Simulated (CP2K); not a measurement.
# TaNH3SOF (SMILES [NH2][Ta]([OH])([F])=[S]), step by step

We compute a structure relaxation (IPEA1-xTB), then a structure relaxation (IPEA1-xTB), then a structure relaxation (IPEA1-xTB), then a structure relaxation (IPEA1-xTB), then a structure relaxation (IPEA1-xTB), then a structure relaxation (IPEA1-xTB) of TaNH3SOF. 

The calculation is run with CP2K 2026.2.

6 further runs of the same task are left out: 3 that didn't finish, 3 set aside as unsound or not needed.

## Step 1: The structure to begin with

TaNH3SOF: 8 atoms, total charge 0, spin state singlet. As SMILES, `[NH2][Ta]([OH])([F])=[S]`. One bond was lengthened or shortened from a relaxed shape. The run starts from this shape.

Bond lengths: N1–Ta2 1.986 Å, Ta2–O3 1.815 Å, Ta2–F4 1.907 Å, Ta2–S5 2.247 Å, N1–H6 0.916 Å, N1–H7 1.017 Å, O3–H8 0.958 Å. Angles: N1–Ta2–O3 119.8°, N1–Ta2–F4 104.7°, N1–Ta2–S5 100.1°, O3–Ta2–F4 122.3°, O3–Ta2–S5 105.8°, F4–Ta2–S5 100.2°, Ta2–N1–H6 125.1°, Ta2–N1–H7 128.0°, Ta2–O3–H8 172.2°, H6–N1–H7 106.6°.

## Step 2: A structure relaxation at IPEA1-xTB (held atoms (6, 1), held value 0.9161 angstrom, restraint k 0.5 a.u.) (run 1)

Input file mol.inp:

```
&FORCE_EVAL
   METHOD Quickstep
   &DFT
      CHARGE 0
      MULTIPLICITY 1
      &QS
         METHOD XTB
         EPS_DEFAULT 1.0E-10
         &XTB
            GFN_TYPE TBLITE
            &TBLITE
               METHOD IPEA1
            &END TBLITE
            CHECK_ATOMIC_CHARGES F
         &END XTB
      &END QS
      &POISSON
         PERIODIC NONE
         POISSON_SOLVER ANALYTIC
      &END POISSON
      &SCF
         SCF_GUESS ATOMIC
         EPS_SCF 1.0E-06
         MAX_SCF 150
         ADDED_MOS 8
         &DIAGONALIZATION
            ALGORITHM STANDARD
         &END DIAGONALIZATION
         &MIXING
            METHOD DIRECT_P_MIXING
            ALPHA 0.4
         &END MIXING
         &SMEAR ON
            METHOD FERMI_DIRAC
            ELECTRONIC_TEMPERATURE [K] 300
         &END SMEAR
      &END SCF
      &PRINT
         &MOMENTS
            PERIODIC F
            REFERENCE COM
            MAX_MOMENT 1
         &END MOMENTS
         &MULLIKEN OFF
         &END MULLIKEN
         &HIRSHFELD OFF
         &END HIRSHFELD
      &END PRINT
   &END DFT
   &SUBSYS
      &CELL
         ABC [angstrom] 11.6 12.8 11.3
         PERIODIC NONE
      &END CELL
      &COORD
         UNIT bohr
         N     -0.8635841     2.6062404     1.0845856
         Ta     0.0512135    -0.4847091    -0.8370391
         O     -1.0112473    -3.5525283     0.2679405
         F     -0.1689585     0.4950383    -4.2984504
         S      4.2652838    -0.4625804    -0.3171565
         H     -2.4755223     3.0720144     1.5108360
         H      0.3145468     3.8638909     1.9336963
         H     -1.3657410    -5.1750282     0.9871891
      &END COORD
      &TOPOLOGY
         &CENTER_COORDINATES
         &END CENTER_COORDINATES
      &END TOPOLOGY
      &COLVAR
         &DISTANCE
            ATOMS 6 1
         &END DISTANCE
      &END COLVAR
   &END SUBSYS
&END FORCE_EVAL

&MOTION
   &GEO_OPT
      OPTIMIZER BFGS
      MAX_ITER 100
      MAX_FORCE 0.001
      RMS_FORCE 6.7E-04
   &END GEO_OPT
   &CONSTRAINT
      &COLLECTIVE
         COLVAR 1
         INTERMOLECULAR T
         TARGET [angstrom] 0.9161
         &RESTRAINT
            K 0.5
         &END RESTRAINT
      &END COLLECTIVE
   &END CONSTRAINT
   &PRINT
      &TRAJECTORY
         &EACH
            GEO_OPT 1
         &END EACH
      &END TRAJECTORY
      &FORCES ON
         &EACH
            GEO_OPT 1
         &END EACH
      &END FORCES
      &RESTART OFF
      &END RESTART
      &RESTART_HISTORY OFF
      &END RESTART_HISTORY
   &END PRINT
&END MOTION

&GLOBAL
   PROJECT mol
   RUN_TYPE GEO_OPT
   PRINT_LEVEL LOW
&END GLOBAL
```

Launch:

```console
$ OMP_NUM_THREADS=1 cp2k.psmp mol.inp > mol.out
```

Output:

```text
CP2K| version string:                                       CP2K version 2026.2
[...]
 GLOBAL| Method name                                                        CP2K
[...]
 GLOBAL| Run type                                                        GEO_OPT
[...]
                             - Atoms:                                          8
[...]
                             - Spherical basis functions:                     39
[...]
 Number of electrons:                                                         32
[...]
  *** SCF run converged in    17 steps ***
[...]
 ENERGY| Total FORCE_EVAL ( QS ) energy [hartree]            -21.708942680893177
[...]
 OPT| Step number                                                              0
[...]
 OPT| Total energy [hartree]                                      -21.7089426809
[...]
 OPT| Step number                                                             19
[...]
 OPT| Total energy [hartree]                                      -21.7247894143
[...]
 OPT| Step number                                                             20
[...]
 OPT| Total energy [hartree]                                      -21.7247928153
[...]
 ***                    GEOMETRY OPTIMIZATION COMPLETED                      ***
[...]
  *** SCF run converged in     1 steps ***
[...]
  Fermi energy:                                                -0.32846473821360
[...]
 TB_DIPOLE| Moment [Debye]         -1.86613824       0.01151859       3.56880858
 TB_DIPOLE| Derivative [a.u.]       0.00000000       0.00000000       0.00000000
 ENERGY| Total FORCE_EVAL ( QS ) energy [hartree]            -21.724792814301619
[...]
```

It took 1.1 s on 1 thread of Arm Neoverse N1, shared host; peak memory 0.14 GiB.

Steps, from the record of the run:

| step | energy from the first frame kept (eV) |
| --- | --- |
| 1 | 0.0000 |
| 2 | -0.5366 |
| 3 | -0.5431 |
| 4 | -0.5766 |
| 5 | -0.5870 |
| 6 | -0.5979 |
| 7 | -0.6026 |
| 8 | -0.6077 |
| 9 | -0.6090 |
| 10 | -0.6097 |
| 11 | -0.6105 |
| 12 | -0.6116 |
| 13 | -0.6125 |
| 14 | -0.6129 |
| 15 | -0.6129 |
| 16 | -0.6125 |
| 17 | -0.6120 |
| 18 | -0.6118 |
| 19 | -0.6117 |
| 20 | -0.6118 |
| 21 | -0.6118 |

After the run. Bond lengths: N1–Ta2 1.955 Å, Ta2–O3 1.766 Å, Ta2–F4 1.830 Å, Ta2–S5 2.165 Å, N1–H6 0.959 Å, N1–H7 1.024 Å, O3–H8 0.960 Å. Angles: N1–Ta2–O3 112.2°, N1–Ta2–F4 106.4°, N1–Ta2–S5 101.2°, O3–Ta2–F4 118.7°, O3–Ta2–S5 113.8°, F4–Ta2–S5 102.7°, Ta2–N1–H6 126.4°, Ta2–N1–H7 129.8°, Ta2–O3–H8 178.6°, H6–N1–H7 103.8°.

## Step 3: A structure relaxation at IPEA1-xTB (held atoms (6, 1), held value 0.967 angstrom, restraint k 0.5 a.u.) (run 2)

Input file run.inp:

```
&GLOBAL
 PROJECT_NAME run
 RUN_TYPE GEO_OPT
 PRINT_LEVEL LOW
&END
&FORCE_EVAL
 METHOD Quickstep
 &DFT
  &QS
   METHOD XTB
   EPS_DEFAULT 1.0E-10
   &XTB
    GFN_TYPE TBLITE
    &TBLITE
     METHOD IPEA1
    &END
    CHECK_ATOMIC_CHARGES F
   &END
  &END
  # no periodic images
  &POISSON
   PERIODIC NONE
   POISSON_SOLVER ANALYTIC
  &END
  &SCF
   SCF_GUESS ATOMIC
   EPS_SCF 1.0E-06
   MAX_SCF 150
   ADDED_MOS 8
   &DIAGONALIZATION
    ALGORITHM STANDARD
   &END
   &MIXING
    METHOD DIRECT_P_MIXING
    ALPHA 0.4
   &END
   &SMEAR ON
    METHOD FERMI_DIRAC
    ELECTRONIC_TEMPERATURE [K] 300
   &END
  &END
  &PRINT
   &MOMENTS
    PERIODIC F
    REFERENCE COM
    MAX_MOMENT 1
   &END
   &MULLIKEN OFF
   &END
   &HIRSHFELD OFF
   &END
  &END
 &END
 # structure
 &SUBSYS
  # box in angstrom
  &CELL
   ABC 11.6 12.8 11.3
   PERIODIC NONE
  &END
  &COORD
   UNIT bohr
   N     -0.7740224     2.5803606     1.0609036
   Ta     0.1407751    -0.5105889    -0.8607211
   O     -0.9216856    -3.5784081     0.2442584
   F     -0.0793968     0.4691585    -4.3221325
   S      4.3548455    -0.4884602    -0.3408386
   H     -2.4755223     3.0720144     1.5108360
   H      0.4041085     3.8380111     1.9100142
   H     -1.2761793    -5.2009080     0.9635071
  &END
  &TOPOLOGY
   &CENTER_COORDINATES
   &END
  &END
  &COLVAR
   &DISTANCE
    ATOMS 6 1
   &END
  &END
 &END
&END
# ionic moves
&MOTION
 &GEO_OPT
  OPTIMIZER BFGS
  MAX_ITER 100
  MAX_FORCE 0.001
  RMS_FORCE 6.7E-04
 &END
 &CONSTRAINT
  &COLLECTIVE
   COLVAR 1
   INTERMOLECULAR T
   TARGET [angstrom] 0.9670
   &RESTRAINT
    K 0.5
   &END
  &END
 &END
 # extra output
 &PRINT
  &TRAJECTORY
   &EACH
    GEO_OPT 1
   &END
  &END
  &FORCES ON
   &EACH
    GEO_OPT 1
   &END
  &END
  &RESTART OFF
  &END
  &RESTART_HISTORY OFF
  &END
 &END
&END
```

Launch:

```console
$ OMP_NUM_THREADS=1 cp2k.psmp run.inp > run.out
```

Output:

```text
CP2K| version string:                                       CP2K version 2026.2
[...]
 GLOBAL| Method name                                                        CP2K
[...]
 GLOBAL| Run type                                                        GEO_OPT
[...]
                             - Atoms:                                          8
[...]
                             - Spherical basis functions:                     39
[...]
 Number of electrons:                                                         32
[...]
  *** SCF run converged in    17 steps ***
[...]
 ENERGY| Total FORCE_EVAL ( QS ) energy [hartree]            -21.719906462446428
[...]
 OPT| Step number                                                              0
[...]
 OPT| Total energy [hartree]                                      -21.7199064624
[...]
 OPT| Step number                                                             19
[...]
 OPT| Total energy [hartree]                                      -21.7307465682
[...]
 OPT| Step number                                                             20
[...]
 OPT| Total energy [hartree]                                      -21.7307495439
[...]
 ***                    GEOMETRY OPTIMIZATION COMPLETED                      ***
[...]
  *** SCF run converged in     1 steps ***
[...]
  Fermi energy:                                                -0.32818845523787
[...]
 TB_DIPOLE| Moment [Debye]         -1.88596349       0.03222196       3.57793213
 TB_DIPOLE| Derivative [a.u.]       0.00000000       0.00000000       0.00000000
 ENERGY| Total FORCE_EVAL ( QS ) energy [hartree]            -21.730749549113888
[...]
```

Run time: 1.1 s. Hardware: 1 thread of Arm Neoverse N1, shared host; peak memory 0.14 GiB.

The path in brief:

| step | energy from the first frame kept (eV) |
| --- | --- |
| 1 | 0.0000 |
| 2 | -0.2331 |
| 3 | -0.2500 |
| 4 | -0.2712 |
| 5 | -0.2803 |
| 6 | -0.2870 |
| 7 | -0.2915 |
| 8 | -0.2938 |
| 9 | -0.2948 |
| 10 | -0.2956 |
| 11 | -0.2968 |
| 12 | -0.2979 |
| 13 | -0.2985 |
| 14 | -0.2984 |
| 15 | -0.2982 |
| 16 | -0.2977 |
| 17 | -0.2974 |
| 18 | -0.2973 |
| 19 | -0.2973 |
| 20 | -0.2974 |
| 21 | -0.2974 |

After the run. Bond lengths: N1–Ta2 1.954 Å, Ta2–O3 1.766 Å, Ta2–F4 1.830 Å, Ta2–S5 2.165 Å, N1–H6 0.988 Å, N1–H7 1.023 Å, O3–H8 0.960 Å. Angles: N1–Ta2–O3 112.6°, N1–Ta2–F4 106.5°, N1–Ta2–S5 101.1°, O3–Ta2–F4 118.3°, O3–Ta2–S5 113.7°, F4–Ta2–S5 102.7°, Ta2–N1–H6 126.2°, Ta2–N1–H7 130.4°, Ta2–O3–H8 178.6°, H6–N1–H7 103.3°.

## Step 4: A geometry optimisation at IPEA1-xTB (held atoms (6, 1), held value 1.0179 angstrom, restraint k 0.5 a.u.) (run 3)

Input file job.inp:

```
&GLOBAL
   PROJECT_NAME job
   RUN_TYPE GEO_OPT
   PRINT_LEVEL LOW
&END GLOBAL

&FORCE_EVAL
   METHOD QUICKSTEP
   &DFT
      CHARGE 0
      MULTIPLICITY 1
      &QS
         METHOD XTB
         EPS_DEFAULT 1.0E-10
         &XTB
            GFN_TYPE TBLITE
            &TBLITE
               METHOD IPEA1
            &END TBLITE
            CHECK_ATOMIC_CHARGES F
         &END XTB
      &END QS
      &POISSON
         PERIODIC NONE
         POISSON_SOLVER ANALYTIC
      &END POISSON
      &SCF
         SCF_GUESS ATOMIC
         EPS_SCF 1.0E-06
         MAX_SCF 150
         ADDED_MOS 8
         &DIAGONALIZATION
            ALGORITHM STANDARD
         &END DIAGONALIZATION
         &MIXING
            METHOD DIRECT_P_MIXING
            ALPHA 0.4
         &END MIXING
         &SMEAR ON
            METHOD FERMI_DIRAC
            ELECTRONIC_TEMPERATURE [K] 300
         &END SMEAR
      &END SCF
      &PRINT
         &MOMENTS
            PERIODIC F
            REFERENCE COM
            MAX_MOMENT 1
         &END MOMENTS
         &MULLIKEN OFF
         &END MULLIKEN
         &HIRSHFELD OFF
         &END HIRSHFELD
      &END PRINT
   &END DFT
   &SUBSYS
      &CELL
         ABC [angstrom] 11.7 12.8 11.3
         PERIODIC NONE
      &END CELL
      &COORD
         UNIT bohr
         N     -0.6844607     2.5544808     1.0372196
         Ta     0.2303368    -0.5364687    -0.8844051
         O     -0.8321239    -3.6042879     0.2205745
         F      0.0101648     0.4432787    -4.3458164
         S      4.4444072    -0.5143400    -0.3645225
         H     -2.4755223     3.0720144     1.5108360
         H      0.4936702     3.8121313     1.8863303
         H     -1.1866176    -5.2267878     0.9398232
      &END COORD
      &TOPOLOGY
         &CENTER_COORDINATES
         &END CENTER_COORDINATES
      &END TOPOLOGY
      &COLVAR
         &DISTANCE
            ATOMS 6 1
         &END DISTANCE
      &END COLVAR
   &END SUBSYS
&END FORCE_EVAL

&MOTION
   &GEO_OPT
      OPTIMIZER BFGS
      MAX_ITER 100
      MAX_FORCE 0.001
      RMS_FORCE 6.7E-04
   &END GEO_OPT
   &CONSTRAINT
      &COLLECTIVE
         COLVAR 1
         INTERMOLECULAR T
         TARGET [angstrom] 1.0179
         &RESTRAINT
            K 0.5
         &END RESTRAINT
      &END COLLECTIVE
   &END CONSTRAINT
   &PRINT
      &TRAJECTORY
         &EACH
            GEO_OPT 1
         &END EACH
      &END TRAJECTORY
      &FORCES ON
         &EACH
            GEO_OPT 1
         &END EACH
      &END FORCES
      &RESTART OFF
      &END RESTART
      &RESTART_HISTORY OFF
      &END RESTART_HISTORY
   &END PRINT
&END MOTION
```

Launch:

```console
$ OMP_NUM_THREADS=1 cp2k.psmp -i job.inp -o job.out
```

Output:

```text
CP2K| version string:                                       CP2K version 2026.2
[...]
 GLOBAL| Method name                                                        CP2K
[...]
 GLOBAL| Run type                                                        GEO_OPT
[...]
                             - Atoms:                                          8
[...]
                             - Spherical basis functions:                     39
[...]
 Number of electrons:                                                         32
[...]
  *** SCF run converged in    17 steps ***
[...]
 ENERGY| Total FORCE_EVAL ( QS ) energy [hartree]            -21.723588310889280
[...]
 OPT| Step number                                                              0
[...]
 OPT| Total energy [hartree]                                      -21.7235883109
[...]
 OPT| Step number                                                             18
[...]
 OPT| Total energy [hartree]                                      -21.7330270985
[...]
 OPT| Step number                                                             19
[...]
 OPT| Total energy [hartree]                                      -21.7330293412
[...]
 ***                    GEOMETRY OPTIMIZATION COMPLETED                      ***
[...]
  *** SCF run converged in     1 steps ***
[...]
  Fermi energy:                                                -0.32794411648145
[...]
 TB_DIPOLE| Moment [Debye]         -1.90627846       0.05584666       3.59124756
 TB_DIPOLE| Derivative [a.u.]       0.00000000       0.00000000       0.00000000
 ENERGY| Total FORCE_EVAL ( QS ) energy [hartree]            -21.733029342504814
[...]
```

Wall time 1.1 s (1 thread of Arm Neoverse N1, shared host); peak memory 0.14 GiB.

Steps, from the record of the run:

| step | energy from the first frame kept (eV) |
| --- | --- |
| 1 | 0.0000 |
| 2 | -0.1418 |
| 3 | -0.1621 |
| 4 | -0.1818 |
| 5 | -0.1887 |
| 6 | -0.1962 |
| 7 | -0.1989 |
| 8 | -0.2003 |
| 9 | -0.2015 |
| 10 | -0.2023 |
| 11 | -0.2038 |
| 12 | -0.2049 |
| 13 | -0.2054 |
| 14 | -0.2053 |
| 15 | -0.2049 |
| 16 | -0.2045 |
| 17 | -0.2042 |
| 18 | -0.2041 |
| 19 | -0.2042 |
| 20 | -0.2042 |

After the run. Bond lengths: N1–Ta2 1.952 Å, Ta2–O3 1.766 Å, Ta2–F4 1.830 Å, Ta2–S5 2.165 Å, N1–H6 1.020 Å, N1–H7 1.023 Å, O3–H8 0.960 Å. Angles: N1–Ta2–O3 113.0°, N1–Ta2–F4 106.7°, N1–Ta2–S5 101.0°, O3–Ta2–F4 117.9°, O3–Ta2–S5 113.6°, F4–Ta2–S5 102.8°, Ta2–N1–H6 126.0°, Ta2–N1–H7 131.2°, Ta2–O3–H8 178.7°, H6–N1–H7 102.8°.

## Step 5: A geometry optimisation at IPEA1-xTB (held atoms (6, 1), held value 1.0688 angstrom, restraint k 0.5 a.u.) (run 4)

Input file gas.inp:

```
&FORCE_EVAL
    METHOD QUICKSTEP
    &DFT
        CHARGE 0
        MULTIPLICITY 1
        # Quickstep
        &QS
            METHOD XTB
            EPS_DEFAULT 1.0E-10
            &XTB
                GFN_TYPE TBLITE
                &TBLITE
                    METHOD IPEA1
                &END
                CHECK_ATOMIC_CHARGES F
            &END
        &END
        &POISSON
            PERIODIC NONE
            POISSON_SOLVER ANALYTIC
        &END
        # SCF settings
        &SCF
            SCF_GUESS ATOMIC
            EPS_SCF 1.0E-06
            MAX_SCF 150
            ADDED_MOS 8
            &DIAGONALIZATION
                ALGORITHM STANDARD
            &END
            &MIXING
                METHOD DIRECT_P_MIXING
                ALPHA 0.4
            &END
            &SMEAR ON
                METHOD FERMI_DIRAC
                ELECTRONIC_TEMPERATURE [K] 300
            &END
        &END
        &PRINT
            &MOMENTS
                PERIODIC F
                REFERENCE COM
                MAX_MOMENT 1
            &END
            &MULLIKEN OFF
            &END
            &HIRSHFELD OFF
            &END
        &END
    &END
    &SUBSYS
        # vacuum box
        &CELL
            ABC [angstrom] 11.7 12.8 11.3
            PERIODIC NONE
        &END
        &COORD
            UNIT bohr
            N     -0.5948990     2.5286028     1.0135357
            Ta     0.3198985    -0.5623466    -0.9080890
            O     -0.7425622    -3.6301658     0.1968906
            F      0.0997265     0.4174008    -4.3695003
            S      4.5339689    -0.5402179    -0.3882064
            H     -2.4755223     3.0720144     1.5108360
            H      0.5832318     3.7862534     1.8626463
            H     -1.0970559    -5.2526657     0.9161392
        &END
        &TOPOLOGY
            &CENTER_COORDINATES
            &END
        &END
        &COLVAR
            &DISTANCE
                ATOMS 6 1
            &END
        &END
    &END
&END

# ionic moves
&MOTION
    &GEO_OPT
        OPTIMIZER BFGS
        MAX_ITER 100
        MAX_FORCE 0.001
        RMS_FORCE 6.7E-04
    &END
    &CONSTRAINT
        &COLLECTIVE
            COLVAR 1
            INTERMOLECULAR T
            TARGET [angstrom] 1.0688
            &RESTRAINT
                K 0.5
            &END
        &END
    &END
    &PRINT
        &TRAJECTORY
            &EACH
                GEO_OPT 1
            &END
        &END
        &FORCES ON
            &EACH
                GEO_OPT 1
            &END
        &END
        &RESTART OFF
        &END
        &RESTART_HISTORY OFF
        &END
    &END
&END

&GLOBAL
    PROJECT gas
    RUN_TYPE GEO_OPT
    PRINT_LEVEL LOW
&END
```

Launch:

```console
$ OMP_NUM_THREADS=1 cp2k.psmp -i gas.inp -o gas.out
```

Output:

```text
CP2K| version string:                                       CP2K version 2026.2
[...]
 GLOBAL| Method name                                                        CP2K
[...]
 GLOBAL| Run type                                                        GEO_OPT
[...]
                             - Atoms:                                          8
[...]
                             - Spherical basis functions:                     39
[...]
 Number of electrons:                                                         32
[...]
  *** SCF run converged in    17 steps ***
[...]
 ENERGY| Total FORCE_EVAL ( QS ) energy [hartree]            -21.722163897757202
[...]
 OPT| Step number                                                              0
[...]
 OPT| Total energy [hartree]                                      -21.7221638978
[...]
 OPT| Step number                                                             19
[...]
 OPT| Total energy [hartree]                                      -21.7321229599
[...]
 OPT| Step number                                                             20
[...]
 OPT| Total energy [hartree]                                      -21.7321258850
[...]
 ***                    GEOMETRY OPTIMIZATION COMPLETED                      ***
[...]
  *** SCF run converged in     1 steps ***
[...]
  Fermi energy:                                                -0.32760040596393
[...]
 TB_DIPOLE| Moment [Debye]         -1.92979151       0.08189815       3.60329781
 TB_DIPOLE| Derivative [a.u.]       0.00000000       0.00000000       0.00000000
 ENERGY| Total FORCE_EVAL ( QS ) energy [hartree]            -21.732125857100954
[...]
```

It took 1.1 s on 1 thread of Arm Neoverse N1, shared host; peak memory 0.14 GiB.

The path in brief:

| step | energy from the first frame kept (eV) |
| --- | --- |
| 1 | 0.0000 |
| 2 | -0.1730 |
| 3 | -0.1944 |
| 4 | -0.2119 |
| 5 | -0.2223 |
| 6 | -0.2294 |
| 7 | -0.2325 |
| 8 | -0.2348 |
| 9 | -0.2359 |
| 10 | -0.2365 |
| 11 | -0.2377 |
| 12 | -0.2387 |
| 13 | -0.2396 |
| 14 | -0.2395 |
| 15 | -0.2393 |
| 16 | -0.2389 |
| 17 | -0.2386 |
| 18 | -0.2384 |
| 19 | -0.2385 |
| 20 | -0.2385 |
| 21 | -0.2385 |

After the run. Bond lengths: N1–Ta2 1.950 Å, Ta2–O3 1.767 Å, Ta2–F4 1.830 Å, Ta2–S5 2.165 Å, N1–H6 1.055 Å, N1–H7 1.023 Å, O3–H8 0.960 Å. Angles: N1–Ta2–O3 113.5°, N1–Ta2–F4 106.8°, N1–Ta2–S5 100.9°, O3–Ta2–F4 117.6°, O3–Ta2–S5 113.4°, F4–Ta2–S5 102.9°, Ta2–N1–H6 125.7°, Ta2–N1–H7 132.1°, Ta2–O3–H8 178.7°, H6–N1–H7 102.2°.

(Continued in part 2 of 2.)
